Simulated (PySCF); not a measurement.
# C₂H₇ClO₂Si: core binding energies at several levels of theory, part 2 of 4

PySCF 2.14.0. Atoms count from 0. The steps go on from the part before.

## (5) X-ray photoelectron lines: PBE0, X2C

The job: settings as JSON, then the geometry in Å.

```
{"job": {"kind": "xps", "xc": "PBE0"}, "charge": 0, "multiplicity": 1}
C     -2.183959    -0.727653    -0.544126
O     -0.960880    -0.482067     0.096017
Si    -0.126135     0.930225     0.190615
Cl    -0.128623     1.772080    -1.704270
O      1.406304     0.615117     0.663965
C      2.331566    -0.182018    -0.033566
H     -2.328929    -1.815355    -0.619386
H     -2.203395    -0.300711    -1.561602
H     -3.030810    -0.307399     0.026214
H     -0.696154     1.898218     1.148160
H      1.979302    -1.223164    -0.122214
H      3.280896    -0.177889     0.520749
H      2.516325     0.212825    -1.047431
```

With the program's defaults for keys left out, this is: delta-SCF UKS PBE0, pcX-2 on the ionised atom, pcseg-1 elsewhere, spin-free X2C.

Standard output:

```text
ground state, core basis on atom 0 (C), 158 functions
  cycle   1  E = -981.91157197  |g| = 7.73e-01
  cycle   2  E = -981.75158023  |g| = 1.20e+00
  cycle   3  E = -982.02583465  |g| = 8.53e-02
  cycle   4  E = -982.02736647  |g| = 3.20e-02
  cycle   5  E = -982.02767136  |g| = 5.58e-03
  cycle   6  E = -982.02767672  |g| = 2.38e-03
  cycle   7  E = -982.02767879  |g| = 5.32e-04
  cycle   8  E = -982.02767787  |g| = 1.22e-04
  E(ground) = -982.02752601 Eh
hole in C 1s of atom 0
  cycle   1  E = -970.74998055  |g| = 1.50e+00
  cycle   2  E = -969.36263142  |g| = 2.16e+00
  cycle   3  E = -971.11934193  |g| = 6.39e-01
  cycle   4  E = -971.24527734  |g| = 3.51e-01
  cycle   5  E = -971.28859924  |g| = 6.89e-02
  cycle   6  E = -971.29041637  |g| = 1.57e-02
  cycle   7  E = -971.29053763  |g| = 4.57e-03
  cycle   8  E = -971.29055324  |g| = 1.71e-03
  cycle   9  E = -971.29055638  |g| = 7.86e-04
  cycle  10  E = -971.29055685  |g| = 3.93e-04
  E(ion) = -971.29038717 Eh   <S^2> = 0.7643   hole on atom = 1.000   binding energy = 292.172 eV
ground state, core basis on atom 1 (O), 158 functions
  cycle   1  E = -982.05924985  |g| = 9.23e-02
  cycle   2  E = -982.05905033  |g| = 4.71e-02
  cycle   3  E = -982.05909283  |g| = 4.51e-02
  cycle   4  E = -982.05943073  |g| = 2.71e-03
  cycle   5  E = -982.05943280  |g| = 6.17e-04
  cycle   6  E = -982.05943318  |g| = 1.67e-04
  E(ground) = -982.05898661 Eh
hole in O 1s of atom 1
  cycle   1  E = -961.47184039  |g| = 2.24e+00
  cycle   2  E = -961.18650372  |g| = 2.09e+00
  cycle   3  E = -962.26074761  |g| = 3.31e-01
  cycle   4  E = -962.28434618  |g| = 1.75e-01
  cycle   5  E = -962.29630441  |g| = 4.30e-02
  cycle   6  E = -962.29690209  |g| = 1.20e-02
  cycle   7  E = -962.29698349  |g| = 1.89e-03
  cycle   8  E = -962.29698551  |g| = 6.72e-04
  cycle   9  E = -962.29698429  |g| = 2.69e-04
  E(ion) = -962.29639829 Eh   <S^2> = 0.7581   hole on atom = 1.000   binding energy = 537.767 eV
ground state, core basis on atom 2 (Si), 169 functions
  cycle   1  E = -982.11102661  |g| = 2.21e-01
  cycle   2  E = -982.11021798  |g| = 1.05e-01
  cycle   3  E = -982.11059407  |g| = 9.15e-02
  cycle   4  E = -982.11211005  |g| = 1.16e-02
  cycle   5  E = -982.11213450  |g| = 1.82e-03
  cycle   6  E = -982.11213503  |g| = 3.64e-04
  E(ground) = -982.11188326 Eh
hole in Si 1s of atom 2
  cycle   1  E = -913.18955725  |g| = 4.39e+00
  cycle   2  E = -913.37451133  |g| = 2.05e+00
  cycle   3  E = -913.88932378  |g| = 8.44e-01
  cycle   4  E = -914.22352674  |g| = 2.74e-01
  cycle   5  E = -914.25137013  |g| = 1.03e-01
  cycle   6  E = -914.25568818  |g| = 2.19e-02
  cycle   7  E = -914.25592022  |g| = 4.37e-03
  cycle   8  E = -914.25593017  |g| = 1.20e-03
  cycle   9  E = -914.25593174  |g| = 5.99e-04
  cycle  10  E = -914.25593185  |g| = 1.73e-04
  E(ion) = -914.25563539 Eh   <S^2> = 0.7517   hole on atom = 1.000   binding energy = 1846.463 eV
hole in Si 2p of atom 2
  cycle   1  E = -977.80643451  |g| = 1.23e+00
  cycle   2  E = -977.69352024  |g| = 1.11e+00
  cycle   3  E = -978.07636105  |g| = 3.23e-01
  cycle   4  E = -978.12689253  |g| = 7.63e-02
  cycle   5  E = -978.12821668  |g| = 4.58e-02
  cycle   6  E = -978.12913076  |g| = 6.59e-03
  cycle   7  E = -978.12915489  |g| = 1.03e-03
  cycle   8  E = -978.12915574  |g| = 5.76e-04
  cycle   9  E = -978.12915662  |g| = 3.07e-04
  E(ion) = -978.12891201 Eh   <S^2> = 0.7525   hole on atom = 1.002   binding energy = 108.382 eV
  2p3/2 = 108.124 eV   2p1/2 = 108.744 eV
ground state, core basis on atom 3 (Cl), 169 functions
  cycle   1  E = -982.21183430  |g| = 3.24e-01
  cycle   2  E = -982.21189233  |g| = 4.38e-02
  cycle   3  E = -982.21175256  |g| = 4.77e-02
  cycle   4  E = -982.21216690  |g| = 8.76e-03
  cycle   5  E = -982.21218079  |g| = 1.83e-03
  cycle   6  E = -982.21218172  |g| = 2.00e-04
  E(ground) = -982.21209103 Eh
hole in Cl 1s of atom 3
  cycle   1  E = -877.13040008  |g| = 5.51e+00
  cycle   2  E = -877.84661334  |g| = 1.97e+00
  cycle   3  E = -878.26321800  |g| = 5.65e-01
  cycle   4  E = -878.33870548  |g| = 3.18e-01
  cycle   5  E = -878.37619266  |g| = 7.22e-02
  cycle   6  E = -878.37809290  |g| = 6.12e-03
  cycle   7  E = -878.37810816  |g| = 3.04e-03
  cycle   8  E = -878.37811351  |g| = 2.92e-04
  E(ion) = -878.37798000 Eh   <S^2> = 0.7512   hole on atom = 1.000   binding energy = 2825.470 eV
hole in Cl 2p of atom 3
  cycle   1  E = -974.18128741  |g| = 1.66e+00
  cycle   2  E = -974.35866267  |g| = 1.08e+00
  cycle   3  E = -974.62204968  |g| = 2.25e-01
  cycle   4  E = -974.63499020  |g| = 1.41e-01
  cycle   5  E = -974.64236020  |g| = 1.43e-02
  cycle   6  E = -974.64244950  |g| = 2.74e-03
  cycle   7  E = -974.64245315  |g| = 7.24e-04
  cycle   8  E = -974.64245442  |g| = 1.82e-04
  E(ion) = -974.64239974 Eh   <S^2> = 0.7523   hole on atom = 1.001   binding energy = 205.982 eV
  2p3/2 = 205.348 eV   2p1/2 = 206.993 eV
```

Wall time 97 s (1 thread of Arm Neoverse N1, shared host); peak memory 0.73 GiB.

Binding energies by hole, beside the orbital energy of the ground state; the difference holds orbital relaxation and, for a density functional, its self-interaction error:

```tsv
hole	stands for	environment	ΔSCF (eV; 2p as the shell's mean)	−ε (eV)	⟨S²⟩
C1s on C0	C0, C5	methyl carbon bonded to O	292.17	279.9	0.764
O1s on O1	O1, O4	oxygen bonded to C, Si	537.77	523.4	0.758
Si1s on Si2	Si2	silicon bonded to Cl, 2 O, H	1846.46	1808.4	0.752
Si2p on Si2	Si2	silicon bonded to Cl, 2 O, H	108.33	101.1	0.752
Cl1s on Cl3	Cl3	chlorine bonded to Si	2825.47	2776.9	0.751
Cl2p on Cl3	Cl3	chlorine bonded to Si	205.90	197.4	0.752
```

Each hole run stands for the others of its class of like atoms.

With the spin-orbit splitting: Si2 2p3/2 108.12, 2p1/2 108.74 eV; Cl3 2p3/2 205.35, 2p1/2 206.99 eV. The table gives each 2p level as the mean over the whole 2p shell (two parts 2p3/2, one part 2p1/2), which differs a little from the single hole in the log.

## (6) Core-electron binding energies: PBE, X2C

The job, as its differences from that of step 5:

```diff
@@ -1,2 +1,2 @@
-{"job": {"kind": "xps", "xc": "PBE0"}, "charge": 0, "multiplicity": 1}
+{"job": {"kind": "xps", "xc": "PBE"}, "charge": 0, "multiplicity": 1}
 C     -2.183959    -0.727653    -0.544126
```

Method: delta-SCF UKS PBE, pcX-2 on the ionised atom, pcseg-1 elsewhere, spin-free X2C.

Standard output:

```text
ground state, core basis on atom 0 (C), 158 functions
  cycle   1  E = -981.79070569  |g| = 9.11e-01
  cycle   2  E = -981.13800113  |g| = 2.02e+00
  cycle   3  E = -981.94828223  |g| = 1.80e-01
  cycle   4  E = -981.95542384  |g| = 7.88e-02
  cycle   5  E = -981.95713913  |g| = 1.92e-02
  cycle   6  E = -981.95722667  |g| = 7.00e-03
  cycle   7  E = -981.95723669  |g| = 2.40e-03
  cycle   8  E = -981.95723480  |g| = 4.60e-04
  E(ground) = -981.95696999 Eh
hole in C 1s of atom 0
  cycle   1  E = -970.69402336  |g| = 1.51e+00
  cycle   2  E = -967.43844339  |g| = 2.74e+00
  cycle   3  E = -970.68638952  |g| = 1.14e+00
  cycle   4  E = -971.15381701  |g| = 4.68e-01
  cycle   5  E = -971.22545431  |g| = 1.75e-01
  cycle   6  E = -971.23412652  |g| = 8.93e-02
  cycle   7  E = -971.23714981  |g| = 2.40e-02
  cycle   8  E = -971.23738953  |g| = 4.75e-03
  cycle   9  E = -971.23740053  |g| = 1.42e-03
  cycle  10  E = -971.23740218  |g| = 4.61e-04
  E(ion) = -971.23710127 Eh   <S^2> = 0.7618   hole on atom = 1.000   binding energy = 291.702 eV
ground state, core basis on atom 1 (O), 158 functions
  cycle   1  E = -981.98768038  |g| = 1.15e-01
  cycle   2  E = -981.98675808  |g| = 8.24e-02
  cycle   3  E = -981.98662345  |g| = 8.76e-02
  cycle   4  E = -981.98794096  |g| = 5.61e-03
  cycle   5  E = -981.98794759  |g| = 1.93e-03
  cycle   6  E = -981.98794945  |g| = 4.84e-04
  E(ground) = -981.98732585 Eh
hole in O 1s of atom 1
  cycle   1  E = -961.40933696  |g| = 2.26e+00
  cycle   2  E = -959.60935941  |g| = 2.78e+00
  cycle   3  E = -961.89112987  |g| = 8.80e-01
  cycle   4  E = -962.08755343  |g| = 6.21e-01
  cycle   5  E = -962.21627659  |g| = 2.18e-01
  cycle   6  E = -962.23442117  |g| = 6.79e-02
  cycle   7  E = -962.23655155  |g| = 1.31e-02
  cycle   8  E = -962.23663615  |g| = 6.11e-03
  cycle   9  E = -962.23665505  |g| = 9.32e-04
  cycle  10  E = -962.23665603  |g| = 3.51e-04
  E(ion) = -962.23580456 Eh   <S^2> = 0.7565   hole on atom = 1.000   binding energy = 537.466 eV
ground state, core basis on atom 2 (Si), 169 functions
  cycle   1  E = -982.03966683  |g| = 2.80e-01
  cycle   2  E = -982.03710744  |g| = 1.48e-01
  cycle   3  E = -982.03534061  |g| = 1.73e-01
  cycle   4  E = -982.04085702  |g| = 2.91e-02
  cycle   5  E = -982.04101594  |g| = 5.91e-03
  cycle   6  E = -982.04102564  |g| = 1.39e-03
  cycle   7  E = -982.04102618  |g| = 4.93e-04
  E(ground) = -982.04067652 Eh
hole in Si 1s of atom 2
  cycle   1  E = -913.15642245  |g| = 4.42e+00
  cycle   2  E = -912.37803191  |g| = 2.72e+00
  cycle   3  E = -913.21469585  |g| = 1.32e+00
  cycle   4  E = -914.11972914  |g| = 5.14e-01
  cycle   5  E = -914.19678475  |g| = 2.88e-01
  cycle   6  E = -914.23046221  |g| = 8.82e-02
  cycle   7  E = -914.23405614  |g| = 2.20e-02
  cycle   8  E = -914.23435767  |g| = 6.97e-03
  cycle   9  E = -914.23437364  |g| = 3.75e-03
  cycle  10  E = -914.23437967  |g| = 1.07e-03
  cycle  11  E = -914.23438017  |g| = 2.40e-04
  E(ion) = -914.23396812 Eh   <S^2> = 0.7514   hole on atom = 1.000   binding energy = 1845.115 eV
hole in Si 2p of atom 2
  cycle   1  E = -977.74837389  |g| = 1.24e+00
  cycle   2  E = -977.10625315  |g| = 1.60e+00
  cycle   3  E = -977.93885331  |g| = 5.06e-01
  cycle   4  E = -978.06518170  |g| = 1.65e-01
  cycle   5  E = -978.07035822  |g| = 1.10e-01
  cycle   6  E = -978.07566810  |g| = 2.57e-02
  cycle   7  E = -978.07603960  |g| = 4.06e-03
  cycle   8  E = -978.07604770  |g| = 2.17e-03
  cycle   9  E = -978.07605022  |g| = 1.01e-03
  cycle  10  E = -978.07605040  |g| = 2.16e-04
  E(ion) = -978.07570555 Eh   <S^2> = 0.7517   hole on atom = 1.002   binding energy = 107.892 eV
  2p3/2 = 107.624 eV   2p1/2 = 108.252 eV
ground state, core basis on atom 3 (Cl), 169 functions
  cycle   1  E = -982.14244350  |g| = 4.14e-01
  cycle   2  E = -982.14201718  |g| = 7.87e-02
  cycle   3  E = -982.14022153  |g| = 1.21e-01
  cycle   4  E = -982.14301057  |g| = 2.11e-02
  cycle   5  E = -982.14308702  |g| = 5.99e-03
  cycle   6  E = -982.14309612  |g| = 9.82e-04
  cycle   7  E = -982.14309680  |g| = 2.25e-04
  E(ground) = -982.14294219 Eh
hole in Cl 1s of atom 3
  cycle   1  E = -877.10737103  |g| = 5.56e+00
  cycle   2  E = -877.28175251  |g| = 2.44e+00
  cycle   3  E = -877.75367627  |g| = 1.20e+00
  cycle   4  E = -878.20982462  |g| = 6.32e-01
  cycle   5  E = -878.34404386  |g| = 2.34e-01
  cycle   6  E = -878.36503122  |g| = 2.79e-02
  cycle   7  E = -878.36532454  |g| = 1.51e-02
  cycle   8  E = -878.36543373  |g| = 2.88e-03
  cycle   9  E = -878.36543650  |g| = 1.61e-03
  cycle  10  E = -878.36543778  |g| = 2.58e-04
  E(ion) = -878.36523048 Eh   <S^2> = 0.7509   hole on atom = 1.000   binding energy = 2823.935 eV
hole in Cl 2p of atom 3
  cycle   1  E = -974.12586279  |g| = 1.67e+00
  cycle   2  E = -973.90952344  |g| = 1.47e+00
  cycle   3  E = -974.45101251  |g| = 5.68e-01
  cycle   4  E = -974.57090085  |g| = 2.34e-01
  cycle   5  E = -974.58980032  |g| = 5.41e-02
  cycle   6  E = -974.59130383  |g| = 1.50e-02
  cycle   7  E = -974.59140502  |g| = 2.76e-03
  cycle   8  E = -974.59140835  |g| = 4.97e-04
  E(ion) = -974.59131106 Eh   <S^2> = 0.7514   hole on atom = 1.001   binding energy = 205.490 eV
  2p3/2 = 204.832 eV   2p1/2 = 206.491 eV
```

Wall time 46 s (1 thread of Arm Neoverse N1, shared host); peak memory 0.63 GiB.

Binding energies by hole, beside the orbital energy of the ground state; the difference holds orbital relaxation and, for a density functional, its self-interaction error:

```tsv
hole	stands for	environment	ΔSCF (eV; 2p as the shell's mean)	−ε (eV)	⟨S²⟩
C1s on C0	C0, C5	methyl carbon bonded to O	291.70	270.6	0.762
O1s on O1	O1, O4	oxygen bonded to C, Si	537.47	511.0	0.757
Si1s on Si2	Si2	silicon bonded to Cl, 2 O, H	1845.11	1785.1	0.751
Si2p on Si2	Si2	silicon bonded to Cl, 2 O, H	107.83	95.5	0.752
Cl1s on Cl3	Cl3	chlorine bonded to Si	2823.94	2748.2	0.751
Cl2p on Cl3	Cl3	chlorine bonded to Si	205.39	190.0	0.751
```

Each hole run stands for the others of its class of like atoms.

With the spin-orbit splitting: Si2 2p3/2 107.62, 2p1/2 108.25 eV; Cl3 2p3/2 204.83, 2p1/2 206.49 eV. The table gives each 2p level as the mean over the whole 2p shell (two parts 2p3/2, one part 2p1/2), which differs a little from the single hole in the log.

## (7) X-ray photoelectron lines: HF, X2C

The job, as its differences from that of step 6:

```diff
@@ -1,2 +1,2 @@
-{"job": {"kind": "xps", "xc": "PBE"}, "charge": 0, "multiplicity": 1}
+{"job": {"kind": "xps", "xc": "HF"}, "charge": 0, "multiplicity": 1}
 C     -2.183959    -0.727653    -0.544126
```

With the program's defaults for keys left out, this is: delta-SCF UKS HF, pcX-2 on the ionised atom, pcseg-1 elsewhere, spin-free X2C.

Standard output:

```text
ground state, core basis on atom 0 (C), 158 functions
  cycle   1  E = -979.82093084  |g| = 6.84e-01
  cycle   2  E = -979.90992090  |g| = 3.64e-01
  cycle   3  E = -979.93519534  |g| = 6.83e-02
  cycle   4  E = -979.93638713  |g| = 1.74e-02
  cycle   5  E = -979.93648210  |g| = 2.57e-03
  cycle   6  E = -979.93648567  |g| = 5.98e-04
  cycle   7  E = -979.93648591  |g| = 2.00e-04
  E(ground) = -979.93648591 Eh
hole in C 1s of atom 0
  cycle   1  E = -968.63882679  |g| = 1.48e+00
  cycle   2  E = -968.99751324  |g| = 7.42e-01
  cycle   3  E = -969.17073021  |g| = 1.18e-01
  cycle   4  E = -969.17607872  |g| = 3.70e-02
  cycle   5  E = -969.17685959  |g| = 1.80e-02
  cycle   6  E = -969.17741531  |g| = 1.07e-02
  cycle   7  E = -969.17773895  |g| = 3.57e-03
  cycle   8  E = -969.17777127  |g| = 1.33e-03
  cycle   9  E = -969.17777423  |g| = 6.97e-04
  cycle  10  E = -969.17777500  |g| = 3.82e-04
  E(ion) = -969.17777500 Eh   <S^2> = 0.7925   hole on atom = 1.000   binding energy = 292.759 eV
ground state, core basis on atom 1 (O), 158 functions
  cycle   1  E = -979.97222854  |g| = 3.96e-02
  cycle   2  E = -979.97237862  |g| = 9.11e-03
  cycle   3  E = -979.97239087  |g| = 5.23e-03
  cycle   4  E = -979.97239533  |g| = 6.00e-04
  cycle   5  E = -979.97239549  |g| = 2.40e-04
  E(ground) = -979.97239549 Eh
hole in O 1s of atom 1
  cycle   1  E = -959.39093192  |g| = 2.21e+00
  cycle   2  E = -959.91352320  |g| = 1.17e+00
  cycle   3  E = -960.20617662  |g| = 1.06e-01
  cycle   4  E = -960.20935499  |g| = 2.27e-02
  cycle   5  E = -960.20967806  |g| = 1.34e-02
  cycle   6  E = -960.20982208  |g| = 5.39e-03
  cycle   7  E = -960.20985278  |g| = 1.61e-03
  cycle   8  E = -960.20985559  |g| = 5.09e-04
  cycle   9  E = -960.20985591  |g| = 1.77e-04
  E(ion) = -960.20985591 Eh   <S^2> = 0.7682   hole on atom = 1.000   binding energy = 537.766 eV
ground state, core basis on atom 2 (Si), 169 functions
  cycle   1  E = -980.02462308  |g| = 9.06e-02
  cycle   2  E = -980.02526991  |g| = 3.30e-02
  cycle   3  E = -980.02543397  |g| = 1.18e-02
  cycle   4  E = -980.02546088  |g| = 1.35e-03
  cycle   5  E = -980.02546159  |g| = 4.92e-04
  E(ground) = -980.02546159 Eh
hole in Si 1s of atom 2
  cycle   1  E = -911.00774152  |g| = 4.32e+00
  cycle   2  E = -911.90453270  |g| = 1.04e+00
  cycle   3  E = -912.02940223  |g| = 1.70e-01
  cycle   4  E = -912.04013030  |g| = 5.63e-02
  cycle   5  E = -912.04150746  |g| = 1.05e-02
  cycle   6  E = -912.04158300  |g| = 4.44e-03
  cycle   7  E = -912.04160819  |g| = 1.56e-03
  cycle   8  E = -912.04161344  |g| = 6.30e-04
  cycle   9  E = -912.04161436  |g| = 2.83e-04
  E(ion) = -912.04161436 Eh   <S^2> = 0.7538   hole on atom = 1.000   binding energy = 1849.935 eV
hole in Si 2p of atom 2
  cycle   1  E = -975.72763003  |g| = 1.22e+00
  cycle   2  E = -975.98254577  |g| = 4.54e-01
  cycle   3  E = -976.03539531  |g| = 7.51e-02
  cycle   4  E = -976.03789255  |g| = 2.30e-02
  cycle   5  E = -976.03822788  |g| = 8.59e-03
  cycle   6  E = -976.03829992  |g| = 4.20e-03
  cycle   7  E = -976.03833606  |g| = 1.79e-03
  cycle   8  E = -976.03834499  |g| = 7.06e-04
  cycle   9  E = -976.03834638  |g| = 2.58e-04
  E(ion) = -976.03834638 Eh   <S^2> = 0.7584   hole on atom = 1.002   binding energy = 108.495 eV
  2p3/2 = 108.274 eV   2p1/2 = 108.870 eV
ground state, core basis on atom 3 (Cl), 169 functions
  cycle   1  E = -980.11999414  |g| = 1.16e-01
  cycle   2  E = -980.12021925  |g| = 1.10e-02
  cycle   3  E = -980.12023365  |g| = 4.45e-03
  cycle   4  E = -980.12023738  |g| = 1.33e-03
  cycle   5  E = -980.12023793  |g| = 4.06e-04
  E(ground) = -980.12023793 Eh
hole in Cl 1s of atom 3
  cycle   1  E = -874.91782469  |g| = 5.42e+00
  cycle   2  E = -876.02116148  |g| = 1.14e+00
  cycle   3  E = -876.13148867  |g| = 1.05e-01
  cycle   4  E = -876.13338676  |g| = 2.39e-02
  cycle   5  E = -876.13358249  |g| = 7.06e-03
  cycle   6  E = -876.13360732  |g| = 1.82e-03
  cycle   7  E = -876.13361085  |g| = 5.84e-04
  cycle   8  E = -876.13361132  |g| = 1.97e-04
  E(ion) = -876.13361132 Eh   <S^2> = 0.7526   hole on atom = 1.000   binding energy = 2829.620 eV
hole in Cl 2p of atom 3
  cycle   1  E = -972.09836043  |g| = 1.63e+00
  cycle   2  E = -972.50220572  |g| = 5.51e-01
  cycle   3  E = -972.54577420  |g| = 3.47e-02
  cycle   4  E = -972.54627380  |g| = 1.86e-02
  cycle   5  E = -972.54643084  |g| = 6.16e-03
  cycle   6  E = -972.54647154  |g| = 2.10e-03
  cycle   7  E = -972.54647850  |g| = 6.96e-04
  cycle   8  E = -972.54647927  |g| = 3.12e-04
  E(ion) = -972.54647927 Eh   <S^2> = 0.7578   hole on atom = 1.001   binding energy = 206.092 eV
  2p3/2 = 205.541 eV   2p1/2 = 207.146 eV
```

Run time: 59 s. Hardware: 1 thread of Arm Neoverse N1, shared host; peak memory 0.64 GiB.

Binding energies by hole, beside the orbital energy of the ground state; the difference holds orbital relaxation and, for a density functional, its self-interaction error:

```tsv
hole	stands for	environment	ΔSCF (eV; 2p as the shell's mean)	−ε (eV)	⟨S²⟩
C1s on C0	C0, C5	methyl carbon bonded to O	292.76	307.4	0.793
O1s on O1	O1, O4	oxygen bonded to C, Si	537.77	560.1	0.768
Si1s on Si2	Si2	silicon bonded to Cl, 2 O, H	1849.93	1878.1	0.754
Si2p on Si2	Si2	silicon bonded to Cl, 2 O, H	108.47	116.9	0.758
Cl1s on Cl3	Cl3	chlorine bonded to Si	2829.62	2862.7	0.753
Cl2p on Cl3	Cl3	chlorine bonded to Si	206.08	218.3	0.758
```

Each hole run stands for the others of its class of like atoms.

With the spin-orbit splitting: Si2 2p3/2 108.27, 2p1/2 108.87 eV; Cl3 2p3/2 205.54, 2p1/2 207.15 eV. The table gives each 2p level as the mean over the whole 2p shell (two parts 2p3/2, one part 2p1/2), which differs a little from the single hole in the log.

(Continued in part 3 of 4.)
